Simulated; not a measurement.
# UPBE/3-21G run of HS (SMILES [SH])

What is the electronic atomisation energy of HS at UPBE/3-21G? 

The calculation is run with an electronic-structure code.

### 1 The system as given

HS: 2 atoms, total charge 0, spin state doublet. As SMILES, `[SH]`. Geometry: relaxed at PBE0-D4/def2-TZVP.

Bond lengths: S1–H2 1.346 Å.

### 2 A single-point energy at UPBE/3-21G

Input file run.yaml:

```yaml
crystal:
  periodic: [false, false, false]
  atoms:
    - symbol: S
      position_ang: [0.574560, -0.187810, 0.295460]
    - symbol: H
      position_ang: [-0.574560, 0.187810, -0.295460]
basis:
  gaussian: {orbitals: 3-21G.json}
magnetization: {spin_polarized: true, initial_magnetization: 1}
hamiltonian: {xc: pbe}
accuracy: high
```

The basis set 3-21G is read from a file made from the Basis Set Exchange's data (not shown).

The run is started by

```console
dft run run.yaml --threads 1 --pin off --max-ram 3480MiB --events-out events.jsonl --progress --plain --runs-dir runs
```

What it wrote:

```text
Warning: RAYON_NUM_THREADS=1 ignored (pool sized by the plan → 1); use --threads N
Functional definition: PBE
  name "PBE"
  parameter kappa = 0.804
  parameter beta = 0.06672455060314922
  exchange = pbe_x(kappa = kappa, mu = beta*pi^2/3)
  correlation = pbe_c(beta = beta)
269 factors; integrals over basis functions are off by at most 3.6e-9 eV
mean field evaluation 1: about -10791.2990 eV, gradient 5.5e0 eV
mean field evaluation 2: about -10791.2822 eV, gradient 6.0e0 eV
mean field evaluation 4: about -10791.5131 eV, gradient 7.5e-2 eV
mean field evaluation 8: about -10791.5049 eV, gradient 2.2e-4 eV
mean field evaluation 16: about -10791.4917 eV, gradient 1.1e0 eV
mean field -10791.50493899 eV, -396.5804917630 hartree, gradient 1.4e-8 eV, S^2 0.750676; 1 other end points of the search recorded, 0 dependent functions left out
reference -10791.50494059 eV, -396.5804918219 hartree; 9, 8 occupied and 6, 7 virtual orbitals, 269 factors
Total energy: -10791.50494059 eV, -396.5804918219 hartree
```

Wall time 0.82 s (1 thread of Arm Neoverse V1, shared host).

### 3 The H atom

Input file in.yaml:

```yaml
crystal:
  periodic: [false, false, false]
  atoms:
    - {symbol: H, position_ang: [0.000000, 0.000000, 0.000000]}
basis:
  gaussian:
    orbitals: 3-21G.json
magnetization:
  spin_polarized: true
  initial_magnetization: 1
hamiltonian:
  xc: {name: PBE}
accuracy: high
```

The basis set 3-21G is read from a file made from the Basis Set Exchange's data (not shown).

The run is started by

```console
dft run in.yaml --threads 1 --pin off --max-ram 3480MiB --events-out events.jsonl --progress --plain --runs-dir runs
```

What it wrote, cut to the lines that bear on the results:

```text
Warning: RAYON_NUM_THREADS=1 ignored (pool sized by the plan → 1); use --threads N
[... 6 set-up lines as earlier in the session ...]
3 factors; integrals over basis functions are off by at most 1.3e-8 eV
mean field evaluation 1: about -13.4538 eV, gradient 7.4e-2 eV
mean field evaluation 2: about -13.4529 eV, gradient 9.5e-2 eV
mean field evaluation 4: about -13.4529 eV, gradient 2.4e-7 eV
mean field evaluation 8: about -13.4529 eV, gradient 3.0e-11 eV
mean field -13.45293317 eV, -0.4943861754 hartree, gradient 5.6e-9 eV, S^2 0.750000; 0 other end points of the search recorded, 0 dependent functions left out
reference -13.45293412 eV, -0.4943862103 hartree; 1, 0 occupied and 1, 2 virtual orbitals, 3 factors
Total energy: -13.45293412 eV, -0.4943862103 hartree
```

It took 0.1 s on 1 thread of Arm Neoverse V1, shared host.

### 4 The S atom at the same level

Input file input.yaml:

```yaml
basis:
  gaussian:
    orbitals: 3-21G.json
crystal:
  periodic: [false, false, false]
  atoms:
    - {symbol: S, position_ang: [0.000000, 0.000000, 0.000000]}
total_charge: 0
magnetization:
  spin_polarized: true
  initial_magnetization: 2
hamiltonian:
  xc: {name: PBE}
accuracy: high
```

The basis set 3-21G is read from a file made from the Basis Set Exchange's data (not shown).

Run the same way, it converges to -395.96281 Eh (log not shown).

### 5 Summary of results

At UPBE/3-21G:

| quantity | value |
| --- | --- |
| molecule: total energy | -396.58049 Eh |
| molecule: ⟨S²⟩ | 0.751 |
| H atom: total energy | -0.49439 Eh |
| H atom: ⟨S²⟩ | 0.750 |
| S atom: total energy | -395.96281 Eh |
| S atom: ⟨S²⟩ | 2.000 |
| electronic atomisation energy | 3.355 eV |

In words: Taking the molecule apart into free atoms costs 3.35 eV (324 kJ/mol), before zero-point energy and without spin-orbit coupling.
